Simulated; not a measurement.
# Hf: a trial structure relaxed

Where does Hf go from the start given, beta-tungsten (A15) type (Pm-3n, No. 223)?

Method: DFT r2SCAN, scalar-relativistic, plane waves, PAW.

## Step 1: The structure to begin with

The structure is cubic, space group Pm-3n (No. 223). Conventional cell: a = 5.652 Å, b = 5.652 Å, c = 5.652 Å, α = 90.00°, β = 90.00°, γ = 90.00°. Hf (site symmetry m-3) has 12 Hf at 3.16 Å as nearest neighbours. Hf (site symmetry -4m2) has 6 Hf at 2.83 to 3.16 Å as nearest neighbours.

Structure file:

```xyz
8
Lattice="5.6516 0.0000 0.0000 0.0000 5.6516 0.0000 0.0000 0.0000 5.6516" Properties=species:S:1:pos:R:3 pbc="T T T"
Hf    2.8258    2.8258    2.8258
Hf    0.0000    0.0000    0.0000
Hf    1.4129    0.0000    2.8258
Hf    2.8258    1.4129    0.0000
Hf    2.8258    4.2387    0.0000
Hf    4.2387    0.0000    2.8258
Hf    0.0000    2.8258    4.2387
Hf    0.0000    2.8258    1.4129
```

## Step 2: Probe: one point on a coarse mesh

Contents of input.yaml:

```yaml
crystal:
  lattice:
    - [5.6515752618, 0.0, 0.0]
    - [0.0, 5.6515752618, 0.0]
    - [0.0, 0.0, 5.6515752618]
  atoms:
    - { symbol: Hf, position: [0.5, 0.5, 0.5] }
    - { symbol: Hf, position: [0.0, 0.0, 0.0] }
    - { symbol: Hf, position: [0.25, 0.0, 0.5] }
    - { symbol: Hf, position: [0.5, 0.25, 0.0] }
    - { symbol: Hf, position: [0.5, 0.75, 0.0] }
    - { symbol: Hf, position: [0.75, 0.0, 0.5] }
    - { symbol: Hf, position: [0.0, 0.5, 0.75] }
    - { symbol: Hf, position: [0.0, 0.5, 0.25] }
basis:
  ecutwfc: 500
kpoints:
  mp_grid: { grid: [4, 4, 4] }
hamiltonian:
  xc: r2scan
scf:
  occupations: { method: gaussian, width: 0.1 }
  lower_state_search: "off"
output:
  forces: true
  stress: true
  eigenvalues: true
```

The program printed, shortened:

```text
[...]
SCF converged after 9 iterations
Free energy (F): -125862.245997 eV
[...]
E sigma→0 (E₀):  -125862.193601 eV
Entropy (-TS):   -0.104792 eV (-13.099 meV/atom)
Fermi energy:    19.098220 eV
[...]
--- Forces (eV/Å), atoms counted from 1 ---
  atom   1  Hf     0.00000000     0.00000000    -0.00000000
  atom   2  Hf     0.00000000    -0.00000000    -0.00000000
  atom   3  Hf    -0.00000000     0.00000000     0.00000000
  atom   4  Hf     0.00000000    -0.00000000     0.00000000
  atom   5  Hf    -0.00000000     0.00000000     0.00000000
  atom   6  Hf     0.00000000    -0.00000000     0.00000000
  atom   7  Hf     0.00000000     0.00000000    -0.00000000
  atom   8  Hf     0.00000000     0.00000000     0.00000000
[...]
--- Stress (GPa, compression-positive) ---
       -0.920216       0.000000       0.000000
        0.000000      -0.920216       0.000000
        0.000000       0.000000      -0.920216
  P = ⅓ Tr σ = -0.9202 GPa (-9.202 kbar)
--- Band table (eV; the first three rows and the last of 10) ---
[...]
```

It took 14 s on 1 thread of an x86-64 CPU, shared host; peak memory 0.97 GiB.

From the probe: pressure -0.9 GPa, largest force 0.00 eV/Å, gap on this mesh none (metal). The gap decides the next run's mesh: 8×8×8 points.

## Step 3: Full relaxation

Changes to input.yaml since step 2:

```diff
@@ -17,3 +17,3 @@
 kpoints:
-  mp_grid: { grid: [4, 4, 4] }
+  mp_grid: { grid: [8, 8, 8] }
 hamiltonian:
@@ -22,3 +22,2 @@
   occupations: { method: gaussian, width: 0.1 }
-  lower_state_search: "off"
 output:
@@ -27 +26,6 @@
   eigenvalues: true
+relax:
+  adjacent_minimum: "off"
+  f_tol: 0.01
+  max_steps: 80
+  cell: { stress_tol: 0.05 }
```

The program printed:

```text
Warning: RAYON_NUM_THREADS=1 ignored (pool sized by the plan → 1); use --threads N
Engine: dft, x86_64-unknown-linux-gnu
Pseudopotentials: kind: paw
Pseudopotential: Hf, paw, valence charge 26, recommended cutoff 500 eV (meta_gga), Hf.paw
Functional definition: r2SCAN
  parameter k0 = 0.174
  parameter k1 = 0.065
  parameter a1 = 4.9479
  exchange = r2scan_x(k0 = k0, k1 = k1, a1 = a1)
  correlation = r2scan_c
Crystal: 8 atoms, lattice volume = 180.513 Å³
Basis set: ecut = 500 eV, 4625 PW (Γ), exchange–correlation on 180×180×180 points (64 copies of the dense FFT grid, shifted against one another)
Bands: 125, of which v1, the nominal top of the filled ones, is band 104 counted from 1 (103 counted from 0)
Symmetry: 48 space group operations
Space group: Pm-3n (ITA 223), of the structure as read, at distance tolerance 5.7e-5 Å
k-points: 35 of 512
Non-local potential: Hf, projectors of the file, l = 0: 3, l = 1: 2, l = 2: 2, l = 3: 3
PAW form: soft (Blöchl's): semilocal exchange-correlation on the pseudo side does not see the compensation charge
PAW frozen core: Hf, regenerated for the run's functional (the file was generated under x = pbe(κ = 0.804, μ = 0.2195149727645171), c = pbe(β = 0.06672455060314922))
PAW one-centre angular grid: Hf, 974 points (default); XC on 160 Gauss nodes
Initial density: superposition of atomic densities (neutral atoms: chi_scale 0, normalization atom), corrected by the library's trained network
Initial wavefunctions: pseudopotential atomic-orbital guess
Functional: x = r2scan, c = r2scan; τ floored in thin density (d = 2e-4 eV/Å³)
SCF iter   1: F=—  HF=-125862.245567 eV  |F-HF|=—  |Δ(HF+E_count)|=         —  Δρ=8.27e-3  dr2=9.19e-2  dr2_τ=1.32e-1  ethr=1.77e-3  ⟨swp⟩=3.8  Hψ=12229  notcnv=0  defer=12
preconditioner: auto → Kerker (q_TF=auto, 2.794 Å⁻¹)  [metal: Δε(μ)=0.009 eV  Ē_g=18.028 eV  σ=0.100 eV  W_gap=0.05  n_scr=80 (ndim 8)  ℏωp=38.3 eV  f_vac=0.000  D(μ)=20.80/eV (n_scr^D=256)]
SCF iter   2: F=—  HF=-125862.276860 eV  |F-HF|=—  |Δ(HF+E_count)|=   3.13e-2  Δρ=3.65e-3  dr2=1.40e-2  dr2_τ=6.72e-3  ethr=4.42e-5  ⟨swp⟩=2.5  Hψ=9846  notcnv=0  defer=431
SCF iter   3: F=—  HF=-125862.275594 eV  |F-HF|=—  |Δ(HF+E_count)|=   1.27e-3  Δρ=2.95e-3  dr2=8.86e-3  dr2_τ=8.77e-4  ethr=6.75e-6  ⟨swp⟩=2.0  Hψ=6879  notcnv=0  defer=431
SCF iter   4: F=—  HF=-125862.282145 eV  |F-HF|=—  |Δ(HF+E_count)|=   6.55e-3  Δρ=5.48e-4  dr2=4.40e-4  dr2_τ=6.07e-5  ethr=4.26e-6  ⟨swp⟩=2.0  Hψ=7534  notcnv=0  defer=431
SCF iter   5: F=—  HF=-125862.282347 eV  |F-HF|=—  |Δ(HF+E_count)|=   2.02e-4  Δρ=2.18e-4  dr2=1.05e-4  dr2_τ=1.21e-5  ethr=2.11e-7  ⟨swp⟩=2.0  Hψ=7464  notcnv=0  defer=431
SCF iter   6: F=—  HF=-125862.282354 eV  |F-HF|=—  |Δ(HF+E_count)|=   7.47e-6  Δρ=9.79e-5  dr2=1.73e-5  dr2_τ=2.15e-6  ethr=5.06e-8  ⟨swp⟩=2.0  Hψ=7467  notcnv=0  defer=431
SCF iter   7: F=—  HF=-125862.282226 eV  |F-HF|=—  |Δ(HF+E_count)|=   1.29e-4  Δρ=3.57e-5  dr2=1.90e-6  dr2_τ=1.62e-7  ethr=8.32e-9  ⟨swp⟩=2.0  Hψ=7615  notcnv=0  defer=431
SCF iter   8: F=—  HF=-125862.282227 eV  |F-HF|=—  |Δ(HF+E_count)|=   1.24e-6  Δρ=1.12e-5  dr2=1.73e-7  dr2_τ=7.62e-9  ethr=9.13e-10  ⟨swp⟩=2.0  Hψ=7648  notcnv=0  defer=431
SCF iter   9: F=-125862.282227 eV  HF=-125862.282227 eV  |F-HF|=8.73e-11  |Δ(HF+E_count)|=   5.39e-8  Δρ=3.55e-6  dr2=1.94e-8  dr2_τ=1.52e-9  ethr=4.81e-11  ⟨swp⟩=8.5  Hψ=18658  notcnv=0
SCF 1 converged in 9 iterations: F = -125862.282227 eV  dr2 = 1.94e-8
relax step   1: F+E_penalty+E_count = -125862.28222700 eV  Δ(F+E_penalty+E_count) = +0.000e0 eV  max|allowed force component| = 4.639e-18 eV/Å  Δτ_max = 0.0000 Å  P = -0.718 GPa  Ω = 180.513 Å³  (9 SCF iters, dr2 threshold 1.00e-7 eV, accepted)
[... 14 lines left out ...]
relax step   2: F+E_penalty+E_count = -125862.27898459 eV  Δ(F+E_penalty+E_count) = +3.242e-3 eV  max|allowed force component| = 2.443e-17 eV/Å  Δτ_max = 0.0000 Å  P = +1.081 GPa  Ω = 177.116 Å³  energy of the carried Pulay correction = +3.634e-4 eV  (7 SCF iters, dr2 threshold 8.00e-7 eV, rejected (line search))
[... 16 lines left out ...]
relax step   3: F+E_penalty+E_count = -125862.28549375 eV  Δ(F+E_penalty+E_count) = -3.267e-3 eV  max|allowed force component| = 1.800e-17 eV/Å  Δτ_max = 0.0000 Å  P = -0.008 GPa  Ω = 179.142 Å³  energy of the carried Pulay correction = +1.458e-4 eV  (11 SCF iters, accepted)
[... 8 lines left out ...]
relax step   4: F+E_penalty+E_count = -125862.28534377 eV  Δ(F+E_penalty+E_count) = +1.500e-4 eV  max|allowed force component| = 1.475e-17 eV/Å  Δτ_max = 0.0000 Å  P = -0.009 GPa  Ω = 179.142 Å³  stress off target by 9.13e-3 GPa  SCF on the basis re-selected at this cell (its energy is not comparable with the rows above)  (4 SCF iters)
basis re-selected at this cell: Δ(F+E_penalty+E_count) = +1.500e-4 eV, ΔP = -0.001 GPa vs the last step (what re-selecting the basis moved, of the pressure what is left beyond the Pulay correction that the steps carried, after the strain that the cell walked since its last selection, with what the two solves' SCF thresholds leave and, on support functions, any second-order correction that the steps lacked; it is no measure of the basis error at this ecutwfc). This SCF's stress stands 9.13e-3 GPa from its target on what of the cell is left free (relax.cell.stress_tol is 5.00e-2 GPa) and its largest allowed force component is 1.47e-17 eV/Å (relax.f_tol is 1.00e-2 eV/Å): within both
SCF converged after 4 iterations
Free energy (F): -125862.285344 eV
Harris-Foulkes:  -125862.285344 eV  (|F-HF|=1.46e-11)
Internal energy: -125862.183676 eV  (E = F + TS)
E sigma→0 (E₀):  -125862.234510 eV
Entropy (-TS):   -0.101668 eV (-12.708 meV/atom)
Fermi energy:    19.279464 eV
--- Per-component energies (eV) ---
  E_band       = 164.115990
  E_kinetic    = 3402.059842
  E_local      = -40785.885231  (includes V_loc(G=0)·N_el)
  E_nonlocal   = -9990.375093
  E_hartree    = 19202.549701
  E_xc         = -2267.072173
  E_vxc        = -2348.092420  (∫ρ·V_xc dr)
  E_paw        = -55617.572557  (= ΣΔE_a)
  E_vpaw       = 11364.584329  (= ΣTr[D̂ρ^β])
  E_aug_tail   = -0.000009  (compensation charges beyond the density's cutoff)
  E_vtau       = 116.724133  (kinetic-family band-sum trace: ∫τ·v_τ [+ j·A + Jᵃ·Aᵃ] dr)
  E_ewald      = -39808.460332
  E_core_change = 2.572175  (= ΣΔE_core)
  E_smearing   = -0.101668  (= −TS)
  E_closure    = 0.000000  (closes the sum)
  Σ components = -125862.285344   (vs F -125862.285344, Δ=0.00e0)
--- Forces (eV/Å), atoms counted from 1 ---
  atom   1  Hf    -0.00000000     0.00000000    -0.00000000
  atom   2  Hf     0.00000000    -0.00000000     0.00000000
  atom   3  Hf    -0.00000000     0.00000000    -0.00000000
  atom   4  Hf     0.00000000    -0.00000000     0.00000000
  atom   5  Hf     0.00000000     0.00000000    -0.00000000
  atom   6  Hf     0.00000000    -0.00000000     0.00000000
  atom   7  Hf    -0.00000000     0.00000000     0.00000000
  atom   8  Hf     0.00000000    -0.00000000    -0.00000000
  max |Σ_I F_I| component: 1.01e-18 eV/Å
--- Stress (GPa, compression-positive) ---
       -0.009129      -0.000000       0.000000
       -0.000000      -0.009129      -0.000000
        0.000000      -0.000000      -0.009129
  P = ⅓ Tr σ = -0.0091 GPa (-0.091 kbar)
--- Band table (eV; the first three rows and the last of 35) ---
  k-point 0: bands = ["-43.8541", "-43.8080", "-43.8080", "-43.7879", "-43.7626", "-43.7218", "-43.7218", "-43.7218", "-12.5155", "-12.5155", "-12.4132", "-12.1996", "-12.1996", "-12.1996", "-12.0068", "-12.0068", "-12.0068", "-11.7365", "-11.7365", "-11.7365", "-11.6643", "-11.6643", "-11.6643", "-11.6042", "-11.6042", "-11.6042", "-11.5618", "-11.5618", "-11.5618", "-11.2417", "-11.2417", "-11.2417", "7.7130", "7.7130", "7.7202", "7.7202", "7.7202", "7.7221", "7.7239", "7.7239", "7.7239", "7.7483", "7.7483", "7.7483", "7.7536", "7.7536", "7.7543", "7.7543", "7.7543", "7.7563", "7.7710", "7.7710", "7.7710", "7.7720", "7.7720", "7.7720", "7.7754", "7.7754", "7.7754", "7.7775", "7.7775", "7.7845", "7.7845", "7.7845", "7.7903", "7.7903", "7.7903", "7.7954", "7.7954", "7.7954", "7.8026", "7.8026", "7.8030", "7.8030", "7.8030", "7.8170", "7.8170", "7.8170", "7.8173", "7.8173", "7.8173", "7.8180", "7.8231", "7.8231", "7.8231", "7.8389", "7.8389", "7.8389", "12.0621", "15.9451", "15.9451", "16.4762", "17.6399", "17.6399", "17.6399", "18.2561", "18.2561", "18.2561", "18.3606", "18.3606", "18.3606", "18.6160", "18.8056", "18.8056", "18.8056", "19.2599", "19.3526", "19.3526", "20.6947", "20.6947", "21.1796", "21.1796", "21.1796", "23.0753", "23.0753", "23.4069", "23.4069", "23.4069", "23.5337", "23.5337", "23.5337", "24.7272", "24.7272", "25.3261", "25.3261"]
[... 3 lines left out ...]
--- Relaxed structure (3 steps of the walk, 2 accepted, 1 SCFs on fresh bases) ---
  F+E_penalty+E_count = -125862.28534377 eV   max|allowed force component| = 1.475e-17 eV/Å   (the final SCF, on the basis selected at the relaxed cell)
  cell:  # Å, volume = 179.1420 Å³
    - [5.637230611532037, -3.209883240645393e-35, -6.419766481290786e-35]
    - [1.2839532962581572e-34, 5.637230611532037, -3.209883240645393e-35]
    - [-1.2839532962581572e-34, -3.209883240645393e-35, 5.637230611532037]
  atoms:
    - { symbol: Hf, position: [0.5, 0.5, 0.5] }
    - { symbol: Hf, position: [-1.468438396795261e-36, -7.931508621028227e-37, 8.874415240311302e-38] }
    - { symbol: Hf, position: [0.25, 2.0022899385952376e-36, 0.5] }
    - { symbol: Hf, position: [0.5, 0.25, 0.0] }
    - { symbol: Hf, position: [0.5, 0.7500000000000001, 7.099532192249042e-37] }
    - { symbol: Hf, position: [0.7500000000000001, 2.002289938595237e-36, 0.5] }
    - { symbol: Hf, position: [-9.803455585781407e-37, 0.5, 0.7500000000000001] }
    - { symbol: Hf, position: [-6.253689489656873e-37, 0.5, 0.25] }
```

Run time: 3.2 min. Hardware: 1 thread of an x86-64 CPU, shared host; peak memory 1.2 GiB.

Step by step:

```csv
step,E - E(step 1) (eV/cell),largest force component (eV/Å),pressure (GPa),volume (Å³)
1,0.0000,0.0000,-0.72,180.51
2,0.0032,0.0000,1.08,177.12
3,-0.0033,0.0000,-0.01,179.14
4,-0.0031,0.0000,-0.01,179.14
```

Step 1 is the start. Step 4 repeats the geometry before it on a plane-wave basis chosen anew for that cell, so its energy is not comparable with the rows above. The walk judges its steps with a correction for the finite basis (Pulay term) that this column leaves out, so accepted steps can climb here and lower ones be refused.

|  | before | after | change |
| --- | --- | --- | --- |
| a (Å) | 5.652 | 5.637 | -0.3 % |
| b (Å) | 5.652 | 5.637 | -0.3 % |
| c (Å) | 5.652 | 5.637 | -0.3 % |
| volume (Å³/atom) | 22.56 | 22.39 | -0.8 % |
| shortest distance (Å) | 2.826 | 2.819 | -0.3 % |
| space group (0.01 Å) | Pm-3n | Pm-3n | same |

Forces and stress were held to the start's 48 operations: a distortion of lower symmetry was not tested.

## Step 4: Results

| quantity | value |
| --- | --- |
| cell | a = 5.637 Å, b = 5.637 Å, c = 5.637 Å, α = 90.00°, β = 90.00°, γ = 90.00° |
| space group | Pm-3n (No. 223) |
| volume | 22.39 Å³/atom |
| gap on the mesh | none (metal) |

The space group stayed Pm-3n, and the volume went from 22.56 to 22.39 Å³/atom. These runs have no spin-orbit coupling; with Hf it would split and shift bands.
